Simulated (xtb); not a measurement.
# One shape, several levels: [K2N2H4]+ ((KNH2)2 ring)

We compute a comparison of 3 runs (GFN2-xTB, GFN0-xTB, GFN1-xTB) of [K2N2H4]+ ((KNH2)2 ring). 

Program for the calculation: xtb 6.7.1.

7 further runs of the same task are left out: 7 set aside as unsound or not needed.

**1. The system as given**

[K2N2H4]+: 8 atoms, total charge +1, spin state doublet. Geometry: a GFN2-xTB relaxation, a rough one for these elements and not checked as a minimum. That shape belongs to the parent species and isn't relaxed for this state.

Bond lengths: K1–N2 2.909 Å, N2–K3 2.581 Å, K1–N4 2.580 Å, K3–N4 2.909 Å, N2–H5 1.020 Å, N2–H6 1.020 Å, N4–H7 1.020 Å, N4–H8 1.020 Å. Some angles: K1–N2–K3 85.4°, N2–K1–N4 94.7°, N2–K3–N4 94.6°, K1–N4–K3 85.4°, K1–N2–H5 105.3°, K1–N2–H6 104.8°, K3–N2–H5 126.0°, K3–N2–H6 125.4°, K1–N4–H7 126.0°, K1–N4–H8 125.4°.

**2. Energy and forces at GFN2-xTB (run 1)**

Input file start.xyz:

```xyz
8

K      0.153580    -0.012090     1.857750
N      0.352140    -1.969740    -0.284620
K     -0.125080     0.017770    -1.861090
N     -0.351010     1.969740     0.284220
H      1.255170    -2.425260    -0.150710
H     -0.315470    -2.698980    -0.033910
H      0.296690     2.717300     0.035320
H     -1.266010     2.401260     0.153040
```

Command:

```bash
$ xtb --json --gfn 2 --grad --chrg 1 --uhf 1 -- start.xyz | tee start.out
```

The log of the run:

```text
* xtb version 6.7.1
[...]
          :  # basis functions                  20          :
[...]
          :  # electrons                        15          :
[...]
          :  Hamiltonian                  GFN2-xTB          :
[...]
          :  net charge                          1          :
          :  unpaired electrons                  1          :
[...]
   *** convergence criteria satisfied after 34 iterations ***
[...]
         ::                     SUMMARY                     ::
         :::::::::::::::::::::::::::::::::::::::::::::::::::::
         :: total energy              -7.829847701265 Eh    ::
         :: gradient norm              0.016253545609 Eh/a0 ::
         :: HOMO-LUMO gap              1.654554926312 eV    ::
         ::.................................................::
         :: SCC energy                -7.902947727753 Eh    ::
         :: -> isotropic ES            0.198487487046 Eh    ::
         :: -> anisotropic ES         -0.002828970839 Eh    ::
         :: -> anisotropic XC          0.010383205735 Eh    ::
         :: -> dispersion             -0.002613595923 Eh    ::
         :: repulsion energy           0.073100026488 Eh    ::
         :: add. restraining           0.000000000000 Eh    ::
         :: total charge               1.000000000033 e     ::
         :::::::::::::::::::::::::::::::::::::::::::::::::::::
[...]
         8        1.2556           -0.5046194             -13.7314 (HOMO)
         9                         -0.4438156             -12.0768 (LUMO)
[...]
          | TOTAL ENERGY               -7.829847701265 Eh   |
          | GRADIENT NORM               0.016253545609 Eh/α |
          | HOMO-LUMO GAP               1.654554926312 eV   |
           -------------------------------------------------
[...]
```

Standard error:

```text
normal termination of xtb
```

It took 0.047 s on 1 thread of Intel Xeon Platinum 8259CL at 2.50GHz (Skylake/Cascade Lake), shared host.

**3. Energy and gradient at GFN0-xTB (run 2)**

Input file xcontrol:

```
$chrg 1
$spin 1
$end
```

Input file struc.tmol:

```
$coord
      0.290224138220     -0.022846788847      3.510638708024  k
      0.665448157526     -3.722269136720     -0.537853849591  n
     -0.236366943668      0.033580433235     -3.516950393280  k
     -0.663312767005      3.722269136720      0.537097959141  n
      2.371927539847     -4.583077181010     -0.284800624242  h
     -0.596151900536     -5.100333015842     -0.064080612886  h
      0.560662843915      5.134952798446      0.066745126722  h
     -2.392412171037      4.537723754019      0.289203686113  h
$end
```

Command:

```bash
$ xtb struc.tmol --input xcontrol --grad --gfn0 --parallel 1 > struc.out 2> xtb.err
```

The log of the run:

```text
* xtb version 6.7.1
[...]
          :  # basis functions                  24          :
[...]
          :  # electrons                        15          :
[...]
 Zeroth order Hamiltonian       ...        0 min,  0.000 sec ( 11.702%)
[...]
         ::                     SUMMARY                     ::
         :::::::::::::::::::::::::::::::::::::::::::::::::::::
         :: total energy              -7.337866765345 Eh    ::
         :: gradient norm              0.017742669473 Eh/a0 ::
         :: HOMO-LUMO gap              2.508504020231 eV    ::
         ::.................................................::
         :: H0 energy                 -8.285232212714 Eh    ::
         :: repulsion energy           0.078407524558 Eh    ::
         :: electrostat energy         0.869940531720 Eh    ::
         :: -> Gsolv                   0.000000000000 Eh    ::
         ::    -> Gsasa                0.000000000000 Eh    ::
         ::    -> Gshift               0.000000000000 Eh    ::
         :: dispersion energy         -0.000982608909 Eh    ::
         :: short-range corr.          0.000000000000 Eh    ::
         :: add. restraining           0.000000000000 Eh    ::
         :: total charge               1.000000000000 e     ::
         :::::::::::::::::::::::::::::::::::::::::::::::::::::
[...]
         8        1.3917           -0.4423006             -12.0356 (HOMO)
         9                         -0.3501147              -9.5271 (LUMO)
[...]
          | TOTAL ENERGY               -7.337866765345 Eh   |
          | GRADIENT NORM               0.017742669473 Eh/α |
          | HOMO-LUMO GAP               2.508504020231 eV   |
           -------------------------------------------------
[...]
```

Standard error:

```text
normal termination of xtb
```

Run time: 0.039 s. Hardware: 1 thread of Intel Xeon Platinum 8259CL at 2.50GHz (Skylake/Cascade Lake), shared host.

**4. Energy and forces at GFN1-xTB (run 3)**

Input file geom.xyz:

```xyz
8

K      0.15358000    -0.01209000     1.85775000
N      0.35214000    -1.96974000    -0.28462000
K     -0.12508000     0.01777000    -1.86109000
N     -0.35101000     1.96974000     0.28422000
H      1.25517000    -2.42526000    -0.15071000
H     -0.31547000    -2.69898000    -0.03391000
H      0.29669000     2.71730000     0.03532000
H     -1.26601000     2.40126000     0.15304000
```

Command:

```bash
$ xtb geom.xyz --gfn 1 --grad -c 1 --uhf 1 > out.txt 2> xtb.err
```

The log of the run:

```text
* xtb version 6.7.1
[...]
          :  # basis functions                  24          :
[...]
          :  # electrons                        15          :
[...]
          :  Hamiltonian                  GFN1-xTB          :
[...]
          :  net charge                          1          :
          :  unpaired electrons                  1          :
[...]
   *** convergence criteria satisfied after 16 iterations ***
[...]
         ::                     SUMMARY                     ::
         :::::::::::::::::::::::::::::::::::::::::::::::::::::
         :: total energy              -8.774984476662 Eh    ::
         :: gradient norm              0.006154995105 Eh/a0 ::
         :: HOMO-LUMO gap              3.080918817777 eV    ::
         ::.................................................::
         :: SCC energy                -8.843435312861 Eh    ::
         :: -> electrostatic           0.120337999737 Eh    ::
         :: repulsion energy           0.070456219456 Eh    ::
         :: dispersion energy         -0.002005383257 Eh    ::
         :: halogen bond corr.         0.000000000000 Eh    ::
         :: add. restraining           0.000000000000 Eh    ::
         :: total charge               1.000000000000 e     ::
         :::::::::::::::::::::::::::::::::::::::::::::::::::::
[...]
         8        1.0878           -0.4809039             -13.0861 (HOMO)
         9                         -0.3676822             -10.0051 (LUMO)
[...]
          | TOTAL ENERGY               -8.774984476662 Eh   |
          | GRADIENT NORM               0.006154995105 Eh/α |
          | HOMO-LUMO GAP               3.080918817777 eV   |
           -------------------------------------------------
[...]
```

Standard error:

```text
normal termination of xtb
```

Run time: 0.043 s. Hardware: 1 thread of Intel Xeon Platinum 8259CL at 2.50GHz (Skylake/Cascade Lake), shared host.

**5. All runs side by side**

```
run     level  energy (Eh)  HOMO energy (eV)  LUMO energy (eV)  dispersion energy (kJ/mol)  wall time
  1  GFN2-xTB    -7.829848            -13.73            -12.08                       -6.86    0.047 s
  2  GFN0-xTB    -7.337867            -12.04             -9.53                       -2.58    0.039 s
  3  GFN1-xTB    -8.774984            -13.09            -10.01                       -5.27    0.043 s
```

**6. What came out**

| quantity | value |
| --- | --- |
| run 3: total energy | -8.77498 Eh |
| run 3: HOMO energy (partly filled) | -13.09 eV |
| run 3: LUMO energy | -10.01 eV |
| run 3: dispersion energy | -5.27 kJ/mol |
| run 3: largest force on an atom | 0.197 eV/Å |

What this shows: Force-field and semi-empirical energies have zeros of their own, so their totals don't compare. All runs together took 0.13 s, the longest 0.047 s.
